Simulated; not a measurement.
**C7H8OSi (SMILES C1=C[C@H]2C=C[Si@H](C=C2)O1) at RPA@SPW92/6-31G(d,p) (Cartesian functions, accuracy low)**

What is the vertical electron affinity of C7H8OSi at RPA@SPW92/6-31G** (Cartesian functions, accuracy low)? 

The calculation is run with an electronic-structure code.

8 further runs of the same task are left out: 2 for a known fault of the program, 1 that didn't finish, 5 set aside as unsound or not needed.

### 1 The molecule

C7H8OSi has 17 atoms, charge 0, and is taken as a singlet. As SMILES, `C1=C[C@H]2C=C[Si@H](C=C2)O1`. The coordinates come from a GFN2-xTB relaxation.

Some bond lengths: C1–C2 1.327 Å, C2–C3 1.520 Å, C3–C4 1.510 Å, C4–C5 1.328 Å, C5–Si6 1.881 Å, Si6–C7 1.881 Å, C3–C8 1.510 Å, C7–C8 1.328 Å, C1–O9 1.347 Å, Si6–O9 1.655 Å, C1–H10 1.085 Å, C2–H11 1.079 Å, C3–H12 1.093 Å, C4–H13 1.084 Å, C5–H14 1.080 Å, Si6–H15 1.447 Å. Some angles: C1–C2–C3 126.8°, C2–C1–O9 127.9°, C2–C3–C4 108.9°, C2–C3–C8 108.9°, C4–C3–C8 113.4°, C3–C4–C5 122.1°, C4–C5–Si6 113.5°, C5–Si6–C7 99.1°, C5–Si6–O9 105.1°, C7–Si6–O9 105.1°.

### 2 The energy at RPA@SPW92/6-31G(d,p) (Cartesian functions, accuracy low)

File input.yaml:

```yaml
basis:
  gaussian:
    orbitals: 6-31G_st__st_.json
crystal:
  periodic: [false, false, false]
  atoms:
    - {symbol: C, position_ang: [-0.712480, -1.787710, 0.000000]}
    - {symbol: C, position_ang: [-1.463190, -0.692980, 0.000000]}
    - {symbol: C, position_ang: [-0.974110, 0.746540, -0.000000]}
    - {symbol: C, position_ang: [-0.182880, 0.993460, 1.262520]}
    - {symbol: C, position_ang: [1.043590, 0.513140, 1.431360]}
    - {symbol: Si, position_ang: [1.636060, -0.553320, -0.000000]}
    - {symbol: C, position_ang: [1.043590, 0.513140, -1.431360]}
    - {symbol: C, position_ang: [-0.182880, 0.993460, -1.262520]}
    - {symbol: O, position_ang: [0.632490, -1.869280, -0.000000]}
    - {symbol: H, position_ang: [-1.174010, -2.769640, 0.000000]}
    - {symbol: H, position_ang: [-2.533590, -0.830010, -0.000000]}
    - {symbol: H, position_ang: [-1.852770, 1.397450, -0.000000]}
    - {symbol: H, position_ang: [-0.688340, 1.569390, 2.028920]}
    - {symbol: H, position_ang: [1.581610, 0.700160, 2.348370]}
    - {symbol: H, position_ang: [2.933610, -1.193370, -0.000000]}
    - {symbol: H, position_ang: [1.581610, 0.700160, -2.348370]}
    - {symbol: H, position_ang: [-0.688340, 1.569390, -2.028920]}
hamiltonian:
  xc: {name: SPW92}
correlation:
  method: rpa
  electrons: all
accuracy: low
```

The basis set 6-31G** is read from a file made from the Basis Set Exchange's data (not shown).

Run with:

```bash
dft run input.yaml --threads 8 --pin off --max-ram 17400MiB --events-out events.jsonl --progress --plain --runs-dir runs
```

Log:

```text
Warning: RAYON_NUM_THREADS=8 ignored (pool sized by the plan → 8); use --threads N
Functional definition: SPW92
  name "SPW92"
  exchange = slater_x
  correlation = pw_c
1720 factors; integrals over basis functions are off by at most 1.5e-3 eV
mean field evaluation 1: about -17182.5693 eV, gradient 8.0e1 eV
mean field evaluation 2: about -17182.5652 eV, gradient 8.0e1 eV
mean field evaluation 4: about -17197.7441 eV, gradient 1.6e1 eV
mean field evaluation 8: about -17198.3741 eV, gradient 5.4e-1 eV
mean field evaluation 16: about -17198.3743 eV, gradient 9.4e-4 eV
mean field -17198.37433217 eV, -632.0285992304 hartree, gradient 3.3e-6 eV, S^2 0.000000; 0 other end points of the search recorded, 0 dependent functions left out
reference -17235.18581947 eV, -633.3813964369 hartree; 36, 36 occupied and 143, 143 virtual orbitals, 1720 factors
Total energy: -17289.41568440 eV, -635.3743072148 hartree
```

Wall time 1.9 s (8 threads of Intel Xeon 6975P-C (Granite Rapids), shared host); peak memory 0.63 GiB.

### 3 The doublet anion

Edit input.yaml of step 2 so:

```diff
@@ -1,4 +1 @@
-basis:
-  gaussian:
-    orbitals: 6-31G_st__st_.json
 crystal:
@@ -23,2 +20,9 @@
     - {symbol: H, position_ang: [-0.688340, 1.569390, -2.028920]}
+basis:
+  gaussian:
+    orbitals: 6-31G_st__st_.json
+total_charge: -1
+magnetization:
+  spin_polarized: true
+  initial_magnetization: 1
 hamiltonian:
```

The basis set 6-31G** is read from a file made from the Basis Set Exchange's data (not shown).

Run with:

```bash
dft run input.yaml --threads 8 --pin off --max-ram 17400MiB --events-out events.jsonl --progress --plain --runs-dir runs
```

Log:

```text
Warning: RAYON_NUM_THREADS=8 ignored (pool sized by the plan → 8); use --threads N
[... 4 set-up lines as earlier in the session ...]
1720 factors; integrals over basis functions are off by at most 1.5e-3 eV
mean field evaluation 1: about -17184.9881 eV, gradient 5.0e1 eV
mean field evaluation 2: about -17184.9849 eV, gradient 5.0e1 eV
mean field evaluation 4: about -17194.9815 eV, gradient 2.2e1 eV
mean field evaluation 8: about -17197.5478 eV, gradient 4.0e-1 eV
mean field evaluation 16: about -17197.5488 eV, gradient 2.5e-3 eV
mean field evaluation 32: about -17196.2841 eV, gradient 8.8e-2 eV
mean field evaluation 64: about -17179.2280 eV, gradient 4.3e1 eV
mean field -17197.54877221 eV, -631.9982604616 hartree, gradient 7.1e-6 eV, S^2 0.751269; 5 other end points of the search recorded, 0 dependent functions left out
reference -17232.74492001 eV, -633.2916950363 hartree; 37, 36 occupied and 142, 143 virtual orbitals, 1720 factors
Total energy: -17287.94305501 eV, -635.3201890828 hartree
```

It took 4.8 s on 8 threads of Intel Xeon 6975P-C (Granite Rapids), shared host; peak memory 0.8 GiB.

### 4 What came out

Level: RPA@SPW92/6-31G** (Cartesian functions, accuracy low).

| quantity | value |
| --- | --- |
| singlet C7H8OSi: total energy | -635.37431 Eh |
| singlet C7H8OSi: RPA correlation energy | -1992.9 mEh |
| doublet anion: total energy | -635.32019 Eh |
| doublet anion: RPA correlation energy | -2028.5 mEh |
| doublet anion: ⟨S²⟩ of the reference determinant | 0.751 |
| vertical electron affinity (to the doublet anion) | -1.473 eV |

**Reading.** The anion lies 1.47 eV (142 kJ/mol) above the neutral: the electron isn't bound at this level, and such a value depends on the basis. Without diffuse functions anions come out too high. The accuracy setting (singlet C7H8OSi) is loose, so the last digits carry no meaning. The accuracy setting (doublet anion) is loose, so the last digits carry no meaning.
